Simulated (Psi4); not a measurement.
# SiCl3O (SMILES [O][Si](Cl)(Cl)Cl), step by step

Aim: a geometry optimisation (UPBE0-D3(BJ)/aug-cc-pVDZ), then the harmonic vibrations of SiCl3O. The job is set up through an ASE script.

Program for the calculation: Psi4 1.11.

## (1) The molecule

The species is SiCl3O (5 atoms), meant as a doublet with charge 0. SMILES: `[O][Si](Cl)(Cl)Cl`. Geometry: relaxed at PBE0-D4/def2-TZVP. The run starts from this shape.

Bond lengths: O1–Si2 1.645 Å, Si2–Cl3 2.018 Å, Si2–Cl4 2.020 Å, Si2–Cl5 2.018 Å. Angles: O1–Si2–Cl3 111.8°, O1–Si2–Cl4 100.7°, O1–Si2–Cl5 111.8°, Cl3–Si2–Cl4 111.9°, Cl3–Si2–Cl5 108.6°, Cl4–Si2–Cl5 111.9°.

## (2) A structure relaxation at UPBE0-D3(BJ)/aug-cc-pVDZ (density fitting) (run 1)

run_ase.py reads:

```python
import numpy as np
from ase.calculators.psi4 import Psi4
from ase import Atoms
from ase.optimize import BFGS

a = Atoms(['O', 'Si', 'Cl', 'Cl', 'Cl'], positions=[
    [0.815000, -1.070800, 1.039300],
    [0.038600, -0.018800, 0.041000],
    [-1.536500, 0.855600, 0.950500],
    [-0.542800, -1.265500, -1.438700],
    [1.275600, 1.425900, -0.633600],
])
calc = Psi4(atoms=a, method='pbe0-d3bj', basis='aug-cc-pVDZ', memory='1600MB', num_threads=1, charge=0, multiplicity=2, label='calc', reference='uks')
a.calc = calc

opt = BFGS(a)
done = opt.run(fmax=0.02, steps=60)
print('converged:', done)
for s, p in zip(a.symbols, a.positions):
    print(f'{s:2s} {p[0]:12.6f} {p[1]:12.6f} {p[2]:12.6f}')
```

Run with:

```sh
$ python run_ase.py
```

calc.dat:

```text
[...]
  Running in c1 symmetry.
[...]
  Nuclear repulsion =  427.535258067278107
[...]
  Multiplicity = 2
[...]
  Nalpha       = 37
  Nbeta        = 36
[...]
    Number of basis functions: 131
[...]
   @DF-UKS iter   1: -1744.32994451396075    2.45029e-01   6.69828e-03 ADIIS/DIIS
[...]
   @DF-UKS iter  16: -1744.80865633060625   -2.50111e-11   8.44676e-09 DIIS
[...]
   @S^2 Observed:                7.539426878E-01
[...]
    Orbital Energies [Eh]
    ---------------------
    Alpha Occupied:
       1A   -101.758784     2A   -101.752689     3A   -101.752676
       4A    -66.431924     5A    -19.322429     6A     -9.574947
       7A     -9.569144     8A     -9.569130     9A     -7.307662
      10A     -7.301705    11A     -7.301691    12A     -7.301644
      13A     -7.300475    14A     -7.295344    15A     -7.295330
      16A     -7.294836    17A     -7.294824    18A     -5.484842
      19A     -3.820189    20A     -3.819607    21A     -3.818961
      22A     -1.066941    23A     -0.910545    24A     -0.882487
      25A     -0.877249    26A     -0.575844    27A     -0.502357
      28A     -0.474622    29A     -0.470118    30A     -0.444604
      31A     -0.401656    32A     -0.392166    33A     -0.391259
      34A     -0.390337    35A     -0.371662    36A     -0.362638
[...]
  @DF-UKS Final Energy: -1744.80865633060625
   => Energetics <=
    Nuclear Repulsion Energy =            427.5352580672781073
    One-Electron Energy =               -3262.1037516167607464
    Two-Electron Energy =                1175.6008653631613470
    DFT Exchange-Correlation Energy =     -85.8345226901969909
    Empirical Dispersion Energy =          -0.0065054540877373
    VV10 Nonlocal Energy =                  0.0000000000000000
    Total Energy =                      -1744.8086563306062544
[...]
 Multipole Moments:
 ------------------------------------------------------------------------------------
     Multipole            Electronic (a.u.)      Nuclear  (a.u.)        Total (a.u.)
 ------------------------------------------------------------------------------------
 L = 1.  Multiply by 2.5417464519 to convert [e a0] to [Debye]
 Dipole X            :         -0.6515842            0.4924962           -0.1590881
 Dipole Y            :          0.8382923           -0.6190908            0.2192015
 Dipole Z            :         -0.8541821            0.6507415           -0.2034406
 Magnitude           :                                                    0.3387424
[...]
  -Total Gradient:
     Atom            X                  Y                   Z
    ------   -----------------  -----------------  -----------------
       1       -0.000134983158     0.000182890163    -0.000194385665
       2       -0.000065358527     0.000133511074    -0.000070033670
       3       -0.000202388492    -0.000031307971     0.000143402988
       4        0.000074508675    -0.000157833911     0.000092100322
       5        0.000226417255     0.000060043903    -0.000085491368
[...]
```

The script printed:

```text
Step     Time          Energy          fmax
BFGS:    0 hh:mm:ss   -47478.612404        1.258401
BFGS:    1 hh:mm:ss   -47478.644914        0.483144
BFGS:    2 hh:mm:ss   -47478.659937        0.221760
BFGS:    3 hh:mm:ss   -47478.661719        0.104764
BFGS:    4 hh:mm:ss   -47478.661867        0.030265
BFGS:    5 hh:mm:ss   -47478.661886        0.015380
converged: True
O      0.831381    -1.093663     1.060235
Si     0.036501    -0.015260     0.038613
Cl    -1.559062     0.868911     0.962993
Cl    -0.551019    -1.281727    -1.459226
Cl     1.292635     1.447219    -0.643490
```

It took 3.1 min on 1 thread of Intel Xeon Platinum 8259CL at 2.50GHz (Skylake/Cascade Lake), shared host; peak memory 0.85 GiB.

The path in brief:

```csv
step,energy from the first frame kept (eV),largest force (eV/Å)
0,0.0000,1.2584
1,-0.0325,0.4831
2,-0.0475,0.2218
3,-0.0493,0.1048
4,-0.0495,0.0303
5,-0.0495,0.0154
```

After the run. Bond lengths: O1–Si2 1.685 Å, Si2–Cl3 2.045 Å, Si2–Cl4 2.048 Å, Si2–Cl5 2.045 Å. Angles: O1–Si2–Cl3 111.8°, O1–Si2–Cl4 100.5°, O1–Si2–Cl5 111.7°, Cl3–Si2–Cl4 112.0°, Cl3–Si2–Cl5 108.7°, Cl4–Si2–Cl5 112.0°.

## (3) Vibrational wavenumbers at UPBE0-D3(BJ)/aug-cc-pVDZ (density fitting) (run 2)

run_ase.py reads:

```python
import numpy as np
from ase.calculators.psi4 import Psi4
from ase import Atoms
from ase.vibrations import Vibrations

a = Atoms(['O', 'Si', 'Cl', 'Cl', 'Cl'], positions=[
    [0.833244, -1.096195, 1.062644],
    [0.038364, -0.017792, 0.041022],
    [-1.557199, 0.866380, 0.965402],
    [-0.549156, -1.284259, -1.456816],
    [1.294499, 1.444688, -0.641081],
])
calc = Psi4(atoms=a, method='pbe0-d3bj', basis='aug-cc-pVDZ', memory='1600MB', num_threads=1, charge=0, multiplicity=2, label='psi4-calc', reference='uks')
a.calc = calc

vib = Vibrations(a, delta=0.01)
vib.run()
vib.summary()
```

Run with:

```sh
$ python run_ase.py
```

psi4-calc.dat:

```text
gradient() will perform analytic gradient computation.

   => Loading Basis Set <=

    Name: AUG-CC-PVDZ
    Role: ORBITAL
    Keyword: BASIS

   => PBE0-D3(BJ): Empirical Dispersion <=

        s6 =       1.000000
        s8 =       1.217700
        a1 =       0.414500
        a2 =       4.859300

         ---------------------------------------------------------
                                   SCF
                              UKS Reference
                        1 Threads,   1525 MiB Core
         ---------------------------------------------------------

  ==> Geometry <==

    Molecular point group: c1
    Full point group: C1

    Geometry (in Angstrom), charge = 0, multiplicity = 2:

       Center              X                  Y                   Z               Mass
    ------------   -----------------  -----------------  -----------------  -----------------
         O            0.927204571119    -1.218608394891     1.206771565866    15.994914619570
         SI           0.132324571119    -0.140205394891     0.185149565866    27.976926534650
         CL          -1.463238428881     0.743966605109     1.109529565866    34.968852682000
         CL          -0.455195428881    -1.406672394891    -1.312688434134    34.968852682000
         CL           1.388459571119     1.332274605109    -0.496953434134    34.968852682000

  Running in c1 symmetry.

  Rotational constants: A =      0.06266  B =      0.05987  C =      0.04223 [cm^-1]
  Rotational constants: A =   1878.62401  B =   1794.98292  C =   1265.97634 [MHz]
  Nuclear repulsion =  427.127667038226207

  Charge       = 0
  Multiplicity = 2
  Electrons    = 73
  Nalpha       = 37
  Nbeta        = 36

  ==> Algorithm <==

  SCF Algorithm Type is DF.
  DIIS enabled.
  MOM disabled.
  Fractional occupation disabled.
  Guess Type is SAD.
  Energy threshold   = 1.00e-08
  Density threshold  = 1.00e-08
  Integral threshold = 1.00e-12

  ==> Primary Basis <==

  Basis Set: AUG-CC-PVDZ
    Blend: AUG-CC-PVDZ
    Number of shells: 53
    Number of basis functions: 131
    Number of Cartesian functions: 141
    Spherical Harmonics?: true
    Max angular momentum: 2

  ==> DFT Potential <==

   => LibXC <=

    Version 7.1.2

   => Composite Functional: PBE0-D3BJ2B <=

    PBE0-d3bj2b Hyb-GGA Exchange-Correlation Functional

    Deriv               =              1
    GGA                 =           TRUE
    Meta                =          FALSE

    Exchange Hybrid     =           TRUE
    MP2 Hybrid          =          FALSE

   => Exchange Functionals <=

    0.7500   Perdew, Burke & Ernzerhof

   => Exact (HF) Exchange <=

    0.2500               HF

   => Correlation Functionals <=

    1.0000   Perdew, Burke & Ernzerhof

   => LibXC Density Thresholds  <==

    XC_HYB_GGA_XC_PBEH:  1.00E-15

   => Molecular Quadrature <=

    Radial Scheme          =       TREUTLER
    Pruning Scheme         =           NONE
    Nuclear Scheme         =       TREUTLER

    Blocking Scheme        =         OCTREE
    BS radius alpha        =              1
    Pruning alpha          =              1
    Radial Points          =             75
    Spherical Points       =            302
    Total Points           =         109765
    Total Blocks           =            936
    Max Points             =            256
    Max Functions          =            131
    Weights Tolerance      =       1.00E-15

   => Loading Basis Set <=

    Name: (AUG-CC-PVDZ AUX)
    Role: JKFIT
    Keyword: DF_BASIS_SCF

  ==> Integral Setup <==

  DFHelper Memory: AOs need 0.082 GiB; user supplied 0.755 GiB.
  SCF_SUBTYPE=INCORE selected. In-core MEM_DF algorithm will be used.
  Using in-core AOs.

  ==> MemDFJK: Density-Fitted J/K Matrices <==

    J tasked:                   Yes
    K tasked:                   Yes
    wK tasked:                   No
    Memory [MiB]:               773
    Algorithm:                 Core
    Schwarz Cutoff:           1E-12
    Mask sparsity (%):       0.0000
    Fitting Condition:        1E-10

   => Auxiliary Basis Set <=

  Basis Set: (AUG-CC-PVDZ AUX)
    Blend: AUG-CC-PVDZ-JKFIT
    Number of shells: 188
    Number of basis functions: 598
    Number of Cartesian functions: 701
    Spherical Harmonics?: true
    Max angular momentum: 3

  Cached 100.0% of DFT collocation blocks in 0.362 [GiB].

  Minimum eigenvalue in the overlap matrix is 1.0709231775E-03.
  Reciprocal condition number of the overlap matrix is 1.5257454529E-04.
    Using symmetric orthogonalization.

  ==> Pre-Iterations <==

  SCF Guess: Superposition of Atomic Densities via on-the-fly atomic UHF (no occupation information).

   -------------------------
    Irrep   Nso     Nmo
   -------------------------
     A        131     131
   -------------------------
    Total     131     131
   -------------------------

  ==> Iterations <==

                           Total Energy        Delta E     RMS |[F,P]|

   @DF-UKS iter SAD: -1744.56898856492853   -1.74457e+03   0.00000e+00
   @DF-UKS iter   1: -1744.33042895399331    2.38560e-01   6.69580e-03 ADIIS/DIIS
   @DF-UKS iter   2: -1737.57252711692058    6.75790e+00   1.87114e-02 ADIIS/DIIS
   @DF-UKS iter   3: -1744.73674991735629   -7.16422e+00   3.01738e-03 ADIIS/DIIS
   @DF-UKS iter   4: -1744.79033437462567   -5.35845e-02   1.33346e-03 ADIIS/DIIS
   @DF-UKS iter   5: -1744.80154275425321   -1.12084e-02   8.71509e-04 ADIIS/DIIS
```

It took 16 min on 1 thread of Intel Xeon Platinum 8259CL at 2.50GHz (Skylake/Cascade Lake), shared host.

The run was cut off at its time limit.

## (4) Results

| quantity | value |
| --- | --- |
| run 1, UPBE0-D3(BJ)/aug-cc-pVDZ: total energy at the end | -1744.80866 Eh |
| run 1, UPBE0-D3(BJ)/aug-cc-pVDZ: dipole moment | 0.86 D |
| run 1, UPBE0-D3(BJ)/aug-cc-pVDZ: HOMO energy (highest over α and β) | -9.60 eV |
| run 1, UPBE0-D3(BJ)/aug-cc-pVDZ: LUMO energy (lowest over α and β) | -5.61 eV |
| run 1, UPBE0-D3(BJ)/aug-cc-pVDZ: dispersion energy | -17.08 kJ/mol |
| run 1, UPBE0-D3(BJ)/aug-cc-pVDZ: ⟨S²⟩ | 0.754 |
| run 2, UPBE0-D3(BJ)/aug-cc-pVDZ | no result (timeout) |

The optimisation (run 1, UPBE0-D3(BJ)/aug-cc-pVDZ) took 5 steps and changed the energy by -0.049 eV. 1 of the 2 runs did not end normally.
